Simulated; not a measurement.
# C2H3AlF2 (SMILES C=[CH][Al]([F])[F]): a chain of runs

Aim: a series of 16 runs (HF/STO-3G, UHF/STO-3G, HF/3-21G, UHF/3-21G, HF/6-31G*, B3LYP/6-31G*, PBE/def2-SVP, MP2/6-31G*) of C2H3AlF2. 

The calculation is run with an electronic-structure code.

### 1 Starting point

C2H3AlF2 has 8 atoms, charge 0, and is taken as a singlet. SMILES: `C=[CH][Al]([F])[F]`. The coordinates come from a PBE0-D4/def2-TZVP relaxation. The run starts from this shape.

Bond lengths: C1–C2 1.335 Å, C2–Al3 1.916 Å, Al3–F4 1.642 Å, Al3–F5 1.643 Å, C1–H6 1.087 Å, C1–H7 1.088 Å, C2–H8 1.089 Å. Angles: C1–C2–Al3 120.5°, C2–Al3–F4 122.8°, C2–Al3–F5 119.7°, F4–Al3–F5 117.5°, C1–C2–H8 117.7°, Al3–C2–H8 121.8°, C2–C1–H6 122.1°, C2–C1–H7 122.3°, H6–C1–H7 115.6°.

### 2 A geometry optimisation at HF/STO-3G (start density atoms) (run 1)

The input, input.yaml:

```yaml
crystal:
  periodic: [false, false, false]
  atoms:
    - {symbol: C, position_ang: [0.445300, 0.001300, 1.323800]}
    - {symbol: C, position_ang: [-0.228200, -0.569400, 0.322600]}
    - {symbol: Al, position_ang: [-0.280600, 0.251400, -1.407900]}
    - {symbol: F, position_ang: [-1.090500, -0.401900, -2.677800]}
    - {symbol: F, position_ang: [0.509600, 1.669800, -1.660300]}
    - {symbol: H, position_ang: [0.981300, 0.938700, 1.198400]}
    - {symbol: H, position_ang: [0.494600, -0.438800, 2.317600]}
    - {symbol: H, position_ang: [-0.739400, -1.508200, 0.528100]}
basis:
  gaussian: {orbitals: STO-3G}
hamiltonian: {xc: hf}
relax: {f_tol: 0.002}
output: {orbitals: {seedname: orbitals}}
```

Run with:

```bash
dft run input.yaml --threads 1 --pin off --max-ram 3480MiB --events-out events.jsonl --progress --plain --runs-dir runs
```

What it wrote:

```text
Warning: RAYON_NUM_THREADS=1 ignored (pool sized by the plan → 1); use --threads N
The last accepted step is kept in runs//last_step.txt (removed where the run ends without a failure and the disk answers)
[... 62 lines left out ...]
Total energy: -13924.16077414 eV, -511.7034703146 hartree
[... 8 lines left out ...]
Dipole moment:    -0.011611    -0.085845     0.127845 e Å
```

Wall time 2.9 s (1 thread of AMD EPYC 9R45 (Zen 5), shared host); peak memory 0.12 GiB.

The path in brief:

```tsv
step	energy from the first frame kept (eV)	largest force (eV/Å)
1	0.0000	1.8939
2	-0.0994	0.7999
3	-0.1176	0.0811
4	-0.1167	0.1997
5	-0.1180	0.0367
6	-0.1183	0.0309
7	-0.1184	0.0034
8	-0.1184	0.0008
```

After the run. Bond lengths: C1–C2 1.312 Å, C2–Al3 1.873 Å, Al3–F4 1.603 Å, Al3–F5 1.603 Å, C1–H6 1.085 Å, C1–H7 1.084 Å, C2–H8 1.085 Å. Angles: C1–C2–Al3 123.8°, C2–Al3–F4 122.5°, C2–Al3–F5 121.5°, F4–Al3–F5 116.0°, C1–C2–H8 116.2°, Al3–C2–H8 120.0°, C2–C1–H6 122.7°, C2–C1–H7 123.6°, H6–C1–H7 113.8°.

### 3 Vibrational wavenumbers at HF/STO-3G (start density atoms) (run 2)

The input, job.yaml:

```yaml
crystal:
  periodic: [false, false, false]
  atoms:
    - {symbol: C, position_ang: [0.438038, -0.008508, 1.320961]}
    - {symbol: C, position_ang: [-0.208149, -0.527776, 0.304188]}
    - {symbol: Al, position_ang: [-0.275022, 0.254281, -1.396250]}
    - {symbol: F, position_ang: [-1.075416, -0.406641, -2.617844]}
    - {symbol: F, position_ang: [0.473118, 1.636178, -1.713169]}
    - {symbol: H, position_ang: [0.988040, 0.923669, 1.250819]}
    - {symbol: H, position_ang: [0.474509, -0.464199, 2.304299]}
    - {symbol: H, position_ang: [-0.723019, -1.464104, 0.491496]}
basis:
  gaussian:
    orbitals: STO-3G
hamiltonian:
  xc: hf
phonons:
  temperatures: {t_min: 298.15, t_max: 298.15, t_step: 1}
```

Run with:

```bash
dft run job.yaml --threads 1 --pin off --max-ram 3480MiB --events-out events.jsonl --progress --plain --runs-dir runs
```

What it wrote:

```text
Warning: RAYON_NUM_THREADS=1 ignored (pool sized by the plan → 1); use --threads N
[... 263 lines left out ...]
Total energy: -13924.16076986 eV, -511.7034701571 hartree
[... 8 lines left out ...]
Dipole moment:    -0.011612    -0.085846     0.127844 e Å
Vibrations: 61.88 147.21 267.88 271.05 386.96 586.87 713.78 1007.06 1114.63 1194.41 1203.82 1298.19 1552.58 1735.30 2008.66 3618.00 3656.59 3765.83 cm⁻¹, zero-point energy 1.524429 eV
```

It took 12 s on 1 thread of AMD EPYC 9R45 (Zen 5), shared host; peak memory 0.094 GiB.

Runs 3 to 5 aren't shown in full; the table further down has their settings and results.

### 4 The harmonic vibrations at HF/3-21G (start density atoms) (run 6)

The input, in.yaml:

```yaml
crystal:
  periodic: [false, false, false]
  atoms:
    - {symbol: C, position_ang: [0.448456, -0.007374, 1.351832]}
    - {symbol: C, position_ang: [-0.213454, -0.556145, 0.340563]}
    - {symbol: Al, position_ang: [-0.281504, 0.251796, -1.412641]}
    - {symbol: F, position_ang: [-1.089400, -0.387344, -2.694128]}
    - {symbol: F, position_ang: [0.481779, 1.669092, -1.752118]}
    - {symbol: H, position_ang: [0.986685, 0.919302, 1.257464]}
    - {symbol: H, position_ang: [0.484865, -0.459171, 2.327682]}
    - {symbol: H, position_ang: [-0.725327, -1.487256, 0.525846]}
basis:
  gaussian: {orbitals: 3-21G.json}
hamiltonian: {xc: hf}
phonons: {temperatures: {t_min: 298.15, t_max: 298.15, t_step: 1}}
```

The basis set 3-21G is read from a file made from the Basis Set Exchange's data (not shown).

Run with:

```bash
dft run in.yaml --threads 1 --pin off --max-ram 3480MiB --events-out events.jsonl --progress --plain --runs-dir runs
```

What it wrote:

```text
Warning: RAYON_NUM_THREADS=1 ignored (pool sized by the plan → 1); use --threads N
[... 266 lines left out ...]
Total energy: -14030.10558290 eV, -515.5968702244 hartree
[... 8 lines left out ...]
Dipole moment:     0.062546    -0.211033     0.595790 e Å
Vibrations: 81.93 126.33 262.57 278.39 369.19 548.83 642.69 916.23 1016.48 1144.25 1169.27 1194.24 1443.83 1592.59 1785.54 3284.11 3296.02 3358.15 cm⁻¹, zero-point energy 1.395483 eV
```

Wall time 13 s (1 thread of AMD EPYC 9R45 (Zen 5), shared host); peak memory 0.12 GiB.

Runs 7 to 15 aren't shown in full; the table further down has their settings and results.

### 5 The harmonic vibrations at MP2/6-31G(d) (Cartesian functions, start density atoms) (run 16)

The input, job.yaml:

```yaml
crystal:
  periodic: [false, false, false]
  atoms:
    - {symbol: C, position_ang: [0.446387, 0.005730, 1.319311]}
    - {symbol: C, position_ang: [-0.242525, -0.594684, 0.325798]}
    - {symbol: Al, position_ang: [-0.286495, 0.241462, -1.407350]}
    - {symbol: F, position_ang: [-1.089953, -0.380326, -2.715529]}
    - {symbol: F, position_ang: [0.523205, 1.671974, -1.623756]}
    - {symbol: H, position_ang: [0.975030, 0.944445, 1.168913]}
    - {symbol: H, position_ang: [0.512367, -0.412357, 2.322756]}
    - {symbol: H, position_ang: [-0.745916, -1.533343, 0.554357]}
basis:
  gaussian: {orbitals: "6-31G*"}
correlation: {method: mp2}
phonons: {temperatures: {t_min: 298.15, t_max: 298.15, t_step: 1}}
```

Run with:

```bash
dft run job.yaml --threads 1 --pin off --max-ram 3480MiB --events-out events.jsonl --progress --plain --runs-dir runs
```

What it wrote:

```text
Warning: RAYON_NUM_THREADS=1 ignored (pool sized by the plan → 1); use --threads N
[... 26 lines left out ...]
9 core orbitals not correlated: weight in the atoms' cores, before any rotation towards them, 1.000 or more for the frozen orbitals, at most 0.000 for the correlated occupied ones
[... 115 lines left out ...]
9 core orbitals not correlated: weight in the atoms' cores, before any rotation towards them, 1.000 or more for the frozen orbitals, at most 0.000 for the correlated occupied ones
[... 115 lines left out ...]
9 core orbitals not correlated: weight in the atoms' cores, before any rotation towards them, 1.000 or more for the frozen orbitals, at most 0.000 for the correlated occupied ones
[... 114 lines left out ...]
Dipole moment:     0.035049    -0.177943     0.448544 e Å
[... 1 line left out ...]
Checks for a lower state left out: cluster_reference
```

It took 57 s on 1 thread of AMD EPYC 9R45 (Zen 5), shared host; peak memory 0.18 GiB.

### 6 All runs side by side

```tsv
run	level	task	walk f tol	partner	energy (Eh)	dipole moment (D)	wall time
1	HF/STO-3G (start density atoms)	optimise	0.002	base	-511.703470	0.74	2.9 s
2	HF/STO-3G (start density atoms)	frequencies	–	base	-511.703470	0.74	12 s
3	UHF/STO-3G (start density atoms)	energy	–	cation	-511.430331	–	0.36 s
4	UHF/STO-3G (start density atoms)	optimise	–	cation	-511.462968	–	21 s
5	HF/3-21G (start density atoms)	optimise	0.002	base	-515.596870	3.05	3.3 s
6	HF/3-21G (start density atoms)	frequencies	–	base	-515.596870	3.05	13 s
7	UHF/3-21G (start density atoms)	energy	–	cation	-515.239670	–	0.94 s
8	UHF/3-21G (start density atoms)	optimise	–	cation	-515.261206	–	11 s
9	HF/6-31G* (Cartesian functions, start density atoms)	optimise	0.002	base	-518.402791	2.46	6.6 s
10	HF/6-31G* (Cartesian functions, start density atoms)	frequencies	–	base	-518.402791	2.46	27 s
11	B3LYP/6-31G* (Cartesian functions, start density atoms)	optimise	0.002	base	-520.261681	2.34	11 s
12	B3LYP/6-31G* (Cartesian functions, start density atoms)	frequencies	–	base	-520.261681	2.34	51 s
13	PBE/def2-SVP (start density atoms)	optimise	0.002	base	-519.531963	2.33	7.2 s
14	PBE/def2-SVP (start density atoms)	frequencies	–	base	-519.531963	2.33	25 s
15	MP2/6-31G* (Cartesian functions, start density atoms)	optimise	0.002	base	-519.051416	2.32	12 s
16	MP2/6-31G* (Cartesian functions, start density atoms)	frequencies	–	base	-519.051416	2.32	57 s
```

### 7 Results

| quantity | value |
| --- | --- |
| run 16, MP2/6-31G*: total energy | -519.05142 Eh |
| run 16, MP2/6-31G*: dipole moment (correlated density) | 2.32 D |
| run 16, MP2/6-31G*: correlation energy (9 core orbitals frozen) | -650.0 mEh |
| run 16, MP2/6-31G*: largest force on an atom | 0.000 eV/Å |
| run 16, MP2/6-31G*: lowest harmonic wavenumber | 77 cm⁻¹ |
| run 16, MP2/6-31G*: highest harmonic wavenumber | 3271 cm⁻¹ |
| run 16, MP2/6-31G*: zero-point energy | 126.4 kJ/mol |
| vertical ionisation energy (to the doublet cation), HF/STO-3G | 7.432 eV |
| vertical ionisation energy (to the doublet cation), HF/3-21G | 9.720 eV |
| adiabatic ionisation energy (to the doublet cation, no zero-point term), HF/STO-3G | 6.544 eV |
| adiabatic ionisation energy (to the doublet cation, no zero-point term), HF/3-21G | 9.134 eV |

What this shows: At HF/STO-3G: removing an electron at fixed nuclei costs 7.43 eV (717 kJ/mol). In a minimal basis such a difference can be off by several eV, whatever the method. At HF/3-21G: the vertical ionisation energy comes to 9.72 eV (224 kcal/mol). At HF/STO-3G: the adiabatic ionisation energy (to the doublet cation, no zero-point term) is 6.54 eV (151 kcal/mol). At HF/3-21G: the adiabatic ionisation energy (to the doublet cation, no zero-point term) is 9.13 eV (881 kJ/mol). Totals of different functionals can't be ranked against each other. In runs 15, 16 the log says that unrestricted orbitals would lower the reference, so the values rest on an unstable closed-shell determinant (other closed-shell runs at this shape may share the fault). In runs 1, 2, 3, 4 the basis is minimal, so the values are rough. All runs together took 4.3 min, the longest 57 s.
